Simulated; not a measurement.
**RaCl2 (CdCl2 type): from the first guess to the electronic structure**

Task: find the zero-pressure cell of RaCl2 (CdCl2 type) and describe its electrons. The cell was built by placing the elements on the sites of a structure type; the runs don't test whether it is the stable form.

Method: DFT PBEsol, scalar-relativistic, plane waves, PAW.

1 further run of the same task is left out (set aside as unsound or not needed).

**1. The starting structure**

Symmetry: R-3m, No. 166, trigonal system. The conventional cell has a = 5.135 Å, b = 5.135 Å, c = 23.286 Å, α = 90.00°, β = 90.00°, γ = 120.00°. Around Ra (site symmetry -3m) lie 6 Cl at 3.52 Å. Cl (site symmetry 3m) has 3 Ra at 3.52 Å as nearest neighbours.

Coordinates:

```cif
data_structure
_symmetry_space_group_name_H-M 'R-3m:H'
_symmetry_Int_Tables_number 166
_cell_length_a 5.1347
_cell_length_b 5.1347
_cell_length_c 23.2863
_cell_angle_alpha 90.000
_cell_angle_beta 90.000
_cell_angle_gamma 120.000
_cell_volume 531.70
loop_
_atom_site_label
_atom_site_type_symbol
_atom_site_symmetry_multiplicity
_atom_site_Wyckoff_symbol
_atom_site_fract_x
_atom_site_fract_y
_atom_site_fract_z
_atom_site_occupancy
Ra1 Ra 3 a 0.00000 0.00000 0.00000 1
Cl1 Cl 6 c 0.33333 0.66667 0.91867 1
```

**2. At the starting volume (PBEsol, 4×4×4 mesh)**

The input, input.yaml:

```yaml
crystal:
  lattice:
    - [2.5673616452, 1.482266937, 7.7621011818]
    - [-2.5673616452, 1.482266937, 7.7621011818]
    - [0.0, -2.9645338739, 7.7621011818]
  atoms:
    - { symbol: Ra, position: [0.0, 0.0, 0.0] }
    - { symbol: Cl, position: [0.252, 0.252, 0.252] }
    - { symbol: Cl, position: [0.748, 0.748, 0.748] }
basis:
  ecutwfc: 600
  ecutrho_ratio: 5
kpoints:
  mp_grid: { grid: [4, 4, 4] }
hamiltonian:
  xc: pbesol
scf:
  occupations: { method: gaussian, width: 0.05 }
output:
  forces: true
  stress: true
  eigenvalues: true
```

Run with:

```bash
dft run input.yaml --threads 4 --pin off --max-ram 4096MiB --backend cpu --events-out ev --progress --plain --runs-dir out
```

Output, shortened:

```text
Warning: RAYON_NUM_THREADS=4 ignored (pool sized by the plan → 4); use --threads N
[...]
Pseudopotentials: kind: paw
Pseudopotential: Ra, paw, valence charge 20, recommended cutoff 540 eV (normal), Ra.paw
Pseudopotential: Cl, paw, valence charge 7, recommended cutoff 420 eV (normal), Cl.paw
Functional definition: PBEsol
[...]
Crystal: 3 atoms, lattice volume = 177.233 Å³
Basis set: ecut = 600 eV, 5917 PW (Γ), FFT grids on a1−a3, a2−a3, a3, exchange–correlation on 96×96×150 points (8 copies of the dense FFT grid, shifted against one another)
Bands: 21, of which v1, the nominal top of the filled ones, is band 17 counted from 1 (16 counted from 0)
Symmetry: 12 space group operations
[...]
SCF iter   9: F=-17313.146302 eV  HF=-17313.146302 eV  |F-HF|=3.39e-8  |Δ(HF+E_count)|=   2.79e-7  Δρ=1.79e-6  dr2=1.57e-8  ethr=2.94e-10  ⟨swp⟩=10.4  Hψ=1809  notcnv=0
[...]
SCF converged after 9 iterations
Free energy (F): -17313.146302 eV
[...]
E sigma→0 (E₀):  -17313.146302 eV
Fermi energy:    1.358404 eV
[...]
--- Forces (eV/Å), atoms counted from 1 ---
  atom   1  Ra    -0.00000000     0.00000000     0.00000000
  atom   2  Cl    -0.00000000     0.00000000     1.21869567
  atom   3  Cl     0.00000000    -0.00000000    -1.21869567
[...]
--- Stress (GPa, compression-positive) ---
       -3.405838       0.000000      -0.000000
        0.000000      -3.405838      -0.000000
       -0.000000      -0.000000      -4.337570
  P = ⅓ Tr σ = -3.7164 GPa (-37.164 kbar)
--- Band table (eV; the first three rows and the last of 13) ---
[... band rows left out ...]
[...]
```

It took 2.1 s on 4 threads of Arm Neoverse V1, shared host; peak memory 0.83 GiB.

Result: volume 59.078 Å³/atom, pressure -3.72 GPa, gap on the mesh 4.09 eV.

**3. Shape and atoms relaxed at this volume (PBEsol, 4×4×4 mesh)**

input.yaml, as its differences from that of step 2:

```diff
@@ -22 +22,5 @@
   eigenvalues: true
+relax:
+  f_tol: 0.04
+  max_steps: 40
+  cell: { stress_tol: 0.4, fix: [volume] }
```

Run with:

```bash
dft run input.yaml --threads 4 --pin off --max-ram 4096MiB --backend cpu --events-out ev --progress --plain --runs-dir out
```

Output:

```text
Warning: RAYON_NUM_THREADS=4 ignored (pool sized by the plan → 4); use --threads N
basis.fft_grid_basis auto: the FFT boxes are laid along the combinations [[1, 0, -1], [0, 1, -1], [0, 0, 1]] of the cell's own vectors, 5.135, 5.135 and 8.309 Å long. The dense box has 48×48×75 points. Along the cell's own vectors, as sized, it would have 75×75×75, 2.44 times as many. Of the 12 symmetry operations that the crystal satisfies within crystal.symmetry.tolerance (time reversal apart; of a slab, those that keep its plane) the dense box along the cell's own vectors carries 12, and the one as laid loses 8 of those. basis.fft_grid_basis: typed keeps the cell's own vectors: state it where this run's energies or levels are differenced outside the engine with another run's, or held beside a run that keeps those vectors.
Engine: dft, aarch64-unknown-linux-gnu
[... 4 set-up lines as earlier in the session ...]
  exchange = pbesol_x
  correlation = pbesol_c
Crystal: 3 atoms, lattice volume = 177.233 Å³
Basis set: ecut = 600 eV, 5917 PW (Γ), FFT grids on a1−a3, a2−a3, a3, exchange–correlation on 96×96×150 points (8 copies of the dense FFT grid, shifted against one another)
Bands: 21, of which v1, the nominal top of the filled ones, is band 17 counted from 1 (16 counted from 0)
[... 1 set-up line as earlier in the session ...]
Space group: R-3m (ITA 166), of the structure as read, at distance tolerance 5.6e-5 Å
k-points: 13 of 64
Non-local potential: Ra, projectors of the file, l = 0: 3, l = 1: 3, l = 2: 3, l = 3: 3
Non-local potential: Cl, projectors of the file, l = 0: 2, l = 1: 2, l = 2: 2
PAW form: soft (Blöchl's): semilocal exchange-correlation on the pseudo side does not see the compensation charge
PAW frozen core: Ra, regenerated for the run's functional, and the local potential with it (the file was generated under x = pbe(κ = 0.804, μ = 0.2195149727645171), c = pbe(β = 0.06672455060314922))
PAW frozen core: Cl, regenerated for the run's functional, and the local potential with it (the file was generated under x = pbe(κ = 0.804, μ = 0.2195149727645171), c = pbe(β = 0.06672455060314922))
PAW one-centre angular grid: Ra, 590 points (default); XC on 64 Gauss nodes
PAW one-centre angular grid: Cl, 110 points (default); XC on 64 Gauss nodes
Initial density: superposition of atomic densities (chi_scale 0.1, normalization cell, long waves kept (reshape's long-wave potential 0.21 eV rms))
Initial wavefunctions: pseudopotential atomic-orbital guess
Functional: x = pbesol(κ = 0.804, μ = 0.12345679012345678), c = pbesol(β = 0.046)
SCF iter   1: F=—  HF=-17316.622127 eV  |F-HF|=—  |Δ(HF+E_count)|=         —  Δρ=4.94e-2  dr2=1.23e1  ethr=3.10e-3  ⟨swp⟩=10.9  Hψ=1964  notcnv=0
preconditioner: auto → Resta (q_TF=auto, 2.072 Å⁻¹)  ε∞=2.8  [insulator: Δε(μ)=2.482 eV  Ē_g=9.825 eV  σ=0.050 eV  W_gap=1.00  n_scr=28 (ndim 8)  ℏωp=13.1 eV  f_vac=0.250  D(μ)=0.00/eV (n_scr^D=0)  ε∞_Penn≈2.8]
SCF iter   2: F=—  HF=-17313.437755 eV  |F-HF|=—  |Δ(HF+E_count)|=    3.18e0  Δρ=1.43e-2  dr2=7.85e-1  ethr=3.10e-3  ⟨swp⟩=4.8  Hψ=893  notcnv=0
SCF iter   3: F=—  HF=-17313.186140 eV  |F-HF|=—  |Δ(HF+E_count)|=   2.52e-1  Δρ=7.01e-3  dr2=2.08e-1  ethr=2.31e-3  ⟨swp⟩=4.2  Hψ=530  notcnv=0
SCF iter   4: F=—  HF=-17313.135690 eV  |F-HF|=—  |Δ(HF+E_count)|=   5.04e-2  Δρ=1.54e-3  dr2=8.18e-3  ethr=6.12e-4  ⟨swp⟩=4.2  Hψ=548  notcnv=0
SCF iter   5: F=—  HF=-17313.144943 eV  |F-HF|=—  |Δ(HF+E_count)|=   9.25e-3  Δρ=4.00e-4  dr2=6.79e-4  ethr=2.41e-5  ⟨swp⟩=2.0  Hψ=486  notcnv=0
SCF iter   6: F=—  HF=-17313.146156 eV  |F-HF|=—  |Δ(HF+E_count)|=   1.21e-3  Δρ=1.15e-4  dr2=4.67e-5  ethr=2.00e-6  ⟨swp⟩=2.0  Hψ=411  notcnv=0
SCF iter   7: F=—  HF=-17313.146295 eV  |F-HF|=—  |Δ(HF+E_count)|=   1.39e-4  Δρ=3.49e-5  dr2=3.50e-6  ethr=1.37e-7  ⟨swp⟩=2.2  Hψ=407  notcnv=0
SCF iter   8: F=—  HF=-17313.146302 eV  |F-HF|=—  |Δ(HF+E_count)|=   7.24e-6  Δρ=8.57e-6  dr2=3.05e-7  ethr=1.03e-8  ⟨swp⟩=2.8  Hψ=485  notcnv=0
SCF iter   9: F=-17313.146302 eV  HF=-17313.146302 eV  |F-HF|=3.39e-8  |Δ(HF+E_count)|=   2.79e-7  Δρ=1.79e-6  dr2=1.57e-8  ethr=2.94e-10  ⟨swp⟩=10.4  Hψ=1809  notcnv=0
SCF 1 converged in 9 iterations: F = -17313.146302 eV  dr2 = 1.57e-8
relax step   1: F+E_penalty+E_count = -17313.14630229 eV  Δ(F+E_penalty+E_count) = +0.000e0 eV  max|allowed force component| = 1.219e0 eV/Å  Δτ_max = 0.0000 Å  P = -3.716 GPa  Ω = 177.233 Å³  fix = [volume]  reactions: volume -3.716 GPa  (9 SCF iters, dr2 threshold 1.00e-7 eV, accepted)
[... from here on, the SCF cycles and remarks between the steps are left out ...]
relax step   2: F+E_penalty+E_count = -17313.56110676 eV  Δ(F+E_penalty+E_count) = -4.148e-1 eV  max|allowed force component| = 9.040e-1 eV/Å  Δτ_max = 0.1949 Å  P = -3.141 GPa  Ω = 177.233 Å³  energy of the carried Pulay correction = +2.064e-19 eV  fix = [volume]  reactions: volume -3.141 GPa  (6 SCF iters, dr2 threshold 3.00e-7 eV, accepted)
relax step   3: F+E_penalty+E_count = -17313.85805057 eV  Δ(F+E_penalty+E_count) = -2.969e-1 eV  max|allowed force component| = 5.832e-1 eV/Å  Δτ_max = 0.1950 Å  P = -2.386 GPa  Ω = 177.233 Å³  energy of the carried Pulay correction = +2.064e-19 eV  fix = [volume]  reactions: volume -2.386 GPa  (6 SCF iters, dr2 threshold 3.00e-7 eV, accepted)
relax step   4: F+E_penalty+E_count = -17314.04482591 eV  Δ(F+E_penalty+E_count) = -1.868e-1 eV  max|allowed force component| = 2.220e-1 eV/Å  Δτ_max = 0.1997 Å  P = -1.325 GPa  Ω = 177.233 Å³  fix = [volume]  reactions: volume -1.325 GPa  (6 SCF iters, dr2 threshold 3.00e-7 eV, accepted)
relax step   5: F+E_penalty+E_count = -17314.09096469 eV  Δ(F+E_penalty+E_count) = -4.614e-2 eV  max|allowed force component| = 1.295e-1 eV/Å  Δτ_max = 0.1586 Å  P = -0.010 GPa  Ω = 177.233 Å³  fix = [volume]  reactions: volume -0.010 GPa  (6 SCF iters, dr2 threshold 3.00e-7 eV, accepted)
relax step   6: F+E_penalty+E_count = -17314.09973150 eV  Δ(F+E_penalty+E_count) = -8.767e-3 eV  max|allowed force component| = 3.964e-2 eV/Å  Δτ_max = 0.0426 Å  P = -0.256 GPa  Ω = 177.233 Å³  energy of the carried Pulay correction = +2.064e-19 eV  fix = [volume]  reactions: volume -0.256 GPa  (5 SCF iters, dr2 threshold 3.00e-7 eV, accepted)
relax step   7: F+E_penalty+E_count = -17314.10695635 eV  Δ(F+E_penalty+E_count) = -7.225e-3 eV  max|allowed force component| = 1.693e-2 eV/Å  Δτ_max = 0.0318 Å  P = -0.283 GPa  Ω = 177.233 Å³  energy of the carried Pulay correction = +4.128e-19 eV  fix = [volume]  reactions: volume -0.283 GPa  (6 SCF iters, accepted)
relax step   8: F+E_penalty+E_count = -17314.10697441 eV  Δ(F+E_penalty+E_count) = -1.806e-5 eV  max|allowed force component| = 1.693e-2 eV/Å  Δτ_max = 0.0000 Å  P = -0.283 GPa  Ω = 177.233 Å³  fix = [volume]  reactions: volume -0.283 GPa  stress off target by 2.14e-1 GPa on what of the cell is left free  SCF on the basis re-selected at this cell (its energy is not comparable with the rows above)  (5 SCF iters)
basis re-selected at this cell: Δ(F+E_penalty+E_count) = -1.806e-5 eV, ΔP = +0.000 GPa vs the last step (what re-selecting the basis moved, of the pressure what is left beyond the Pulay correction that the steps carried, after the strain that the cell walked since its last selection, with what the two solves' SCF thresholds leave and, on support functions, any second-order correction that the steps lacked; it is no measure of the basis error at this ecutwfc). The dense FFT grid was sized anew with the basis: this SCF ran on 45×45×80 points, the steps before it on 48×48×75, so part of this shift can come from that change (see relax.cell in the input reference). This SCF's stress stands 2.14e-1 GPa from its target on what of the cell is left free (relax.cell.stress_tol is 4.00e-1 GPa) and its largest allowed force component is 1.69e-2 eV/Å (relax.f_tol is 4.00e-2 eV/Å): within both
SCF converged after 5 iterations
Free energy (F): -17314.106974 eV
Harris-Foulkes:  -17314.106974 eV  (|F-HF|=6.55e-11)
Internal energy: -17314.106974 eV  (E = F + TS)
E sigma→0 (E₀):  -17314.106974 eV
Fermi energy:    1.530478 eV
--- Per-component energies (eV) ---
  E_band       = -798.576016
  E_kinetic    = 647.515473
  E_local      = -5943.403933  (includes V_loc(G=0)·N_el)
  E_nonlocal   = 546.132534
  E_hartree    = 2403.601067
  E_xc         = -806.455979
  E_vxc        = -439.051254  (∫ρ·V_xc dr)
  E_paw        = -12543.632012  (= ΣΔE_a)
  E_vpaw       = -416.970842  (= ΣTr[D̂ρ^β])
  E_aug_tail   = 0.000240  (compensation charges beyond the density's cutoff)
  E_ewald      = -1618.239443
  E_core_change = 0.375079  (= ΣΔE_core)
  E_smearing   = -0.000000  (= −TS)
  E_closure    = -0.000000  (closes the sum)
  Σ components = -17314.106974   (vs F -17314.106974, Δ=0.00e0)
--- Forces (eV/Å), atoms counted from 1 ---
  atom   1  Ra     0.00000000    -0.00000000    -0.00000000
  atom   2  Cl     0.00000000     0.00000000     0.01692796
  atom   3  Cl    -0.00000000    -0.00000000    -0.01692796
  max |Σ_I F_I| component: 0.00e0 eV/Å
--- Stress (GPa, compression-positive) ---
       -0.390086       0.000000      -0.000000
        0.000000      -0.390086       0.000000
       -0.000000       0.000000      -0.069341
  P = ⅓ Tr σ = -0.2832 GPa (-2.832 kbar)
--- Band table (eV; the first three rows and the last of 13) ---
  k-point 0: bands = ["-61.6272", "-61.6156", "-61.6156", "-61.5854", "-61.5854", "-27.6804", "-13.2175", "-13.1810", "-9.3947", "-9.3947", "-9.2508", "-2.0968", "-2.0968", "-1.9024", "-1.1216", "-1.0984", "-1.0984", "4.1055", "5.7416", "5.7416", "6.7489"]
  k-point 1: bands = ["-61.6272", "-61.6156", "-61.6156", "-61.5854", "-61.5854", "-27.6750", "-13.3258", "-13.1526", "-9.4517", "-9.4225", "-9.2117", "-2.0056", "-1.8831", "-1.7869", "-1.2414", "-1.1676", "-1.0499", "4.8854", "5.4656", "6.2461", "6.4394"]
  k-point 2: bands = ["-61.6272", "-61.6156", "-61.6156", "-61.5854", "-61.5854", "-27.6697", "-13.4264", "-13.1239", "-9.5637", "-9.5069", "-9.0570", "-2.2325", "-1.6659", "-1.3299", "-1.2317", "-1.2309", "-1.1000", "5.2047", "5.7886", "6.6573", "6.9247"]
  k-point 12: bands = ["-61.6272", "-61.6156", "-61.6156", "-61.5854", "-61.5854", "-27.6804", "-13.2171", "-13.1815", "-9.3947", "-9.3947", "-9.2507", "-2.0962", "-2.0962", "-1.8814", "-1.1546", "-1.0992", "-1.0992", "4.5521", "5.5694", "5.7468", "5.7468"]
--- Relaxed structure (7 steps of the walk, 7 accepted, 1 SCFs on fresh bases) ---
  F+E_penalty+E_count = -17314.10697441 eV   max|allowed force component| = 1.693e-2 eV/Å   (the final SCF, on the basis selected at the relaxed cell)
  cell:  # Å, volume = 177.2328 Å³
    - [2.4764485367513256, 1.4297782293455454, 8.342472479476754]
    - [-2.4764485367513256, 1.4297782293455454, 8.342472479476754]
    - [4.355437656233556e-34, -2.8595564586373534, 8.342472479485965]
  atoms:
    - { symbol: Ra, position: [1.9865451210037854e-19, 1.9865451210037832e-19, 1.9865451207960254e-19] }
    - { symbol: Cl, position: [0.28093114163096755, 0.28093114163096755, 0.2809311416309675] }
    - { symbol: Cl, position: [0.7190688583690326, 0.7190688583690326, 0.7190688583690327] }
```

It took 15 s on 4 threads of Arm Neoverse V1, shared host; peak memory 0.86 GiB.

The steps of the relaxation:

| step | energy from step 1 (meV/atom) | largest force component (eV/Å) | pressure (GPa) | volume (Å³/atom) |
| --- | --- | --- | --- | --- |
| 1 | 0.0 | 1.219 | -3.72 | 59.078 |
| 2 | -138.3 | 0.904 | -3.14 | 59.078 |
| 3 | -237.2 | 0.583 | -2.39 | 59.078 |
| 4 | -299.5 | 0.222 | -1.33 | 59.078 |
| 5 | -314.9 | 0.130 | -0.01 | 59.078 |
| 6 | -317.8 | 0.040 | -0.26 | 59.078 |
| 7 | -320.2 | 0.017 | -0.28 | 59.078 |
| 8 | -320.2 | 0.017 | -0.28 | 59.078 |

Step 1 is the start. Step 8 repeats the geometry before it on a plane-wave basis chosen anew for the final cell, which leaves the energy as it was. The run keeps the 12 symmetry operations that it found, so it can't reach a distortion that breaks them.

This gives: volume 59.078 Å³/atom, pressure -0.28 GPa, mesh gap 5.15 eV.

[end of part 1 of 4]
